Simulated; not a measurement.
What does this script print? It uses an electronic-structure code through its Python package.

The script, `ch4bfo.py`:
```python
from dataclasses import dataclass

import dft as az
from ase import Atoms


@dataclass(frozen=True)
class Options:
    basis: str = '6-31G*'
    xc: str = 'CAM-B3LYP'


opts = Options()


def energy_of(molecule, charge=0, unpaired=0):
    calc = (
        molecule.calculation()
        .basis(gaussian=opts.basis)
        .functional(opts.xc)
    )
    if charge:
        calc = calc.charge(charge)
    if unpaired:
        calc = calc.spin('collinear', total=unpaired)
    report = calc.run().report
    if report['published_state_doubts']:
        print('  doubts:', report['published_state_doubts'])
    return report['free_energy_ev']

def without(molecule, index):
    rest = az.Crystal.molecule()
    for i, site in enumerate(molecule.cartesian_sites):
        if i != index:
            rest = rest.atom(site.symbol, site.position_ang)
    return rest


def main() -> None:
    atoms = Atoms(['C', 'O', 'B', 'F', 'H', 'H', 'H', 'H'], positions=[
        (-0.2047, 0.95, -0.0649),
        (-0.7627, -0.2686, -0.446),
        (0.1183, -1.2999, 0.056),
        (1.31, -1.7747, -0.7561),
        (-0.212, 1.1078, 1.0134),
        (-0.941, 1.7901, -0.4661),
        (0.774, 1.1879, -0.5266),
        (0.0101, -1.7496, 1.1344),
    ])
    molecule = az.Crystal.molecule_from_ase(atoms)

    whole = energy_of(molecule, 0)
    hydrogen = energy_of(az.Crystal.molecule().atom('H', (0, 0, 0)), 0, 1)
    print(f'E(molecule) = {whole:.5f} eV, E(H) = {hydrogen:.5f} eV')
    for index in [6, 7]:
        radical = energy_of(without(molecule, index), 0, 1)
        print(f'H{index}: homolysis {(radical + hydrogen - whole):.3f} eV')
        anion = energy_of(without(molecule, index), -1)
        print(f'H{index}: loss of a proton {(anion - whole):.3f} eV')


if __name__ == '__main__':
    main()
```

Running `python ch4bfo.py` prints:
```text
E(molecule) = -6540.92818 eV, E(H) = -13.51936 eV
H6: homolysis 4.756 eV
H6: loss of a proton 18.802 eV
H7: homolysis 4.902 eV
H7: loss of a proton 18.777 eV
```

Total energies depend on the basis set; only differences at equal settings carry meaning. The geometry is a force-field or estimated start, not a minimum of this method, and the basis set is short of its limit. All parts are taken at fixed geometry, without zero-point energy. Anions want diffuse functions, which this basis lacks. The whole script took 8.9 s on 1 thread of Arm Neoverse V2 (shared host), peak memory 0.23 GiB.

(Lines on the test bed's own set-up are left out of the output.)
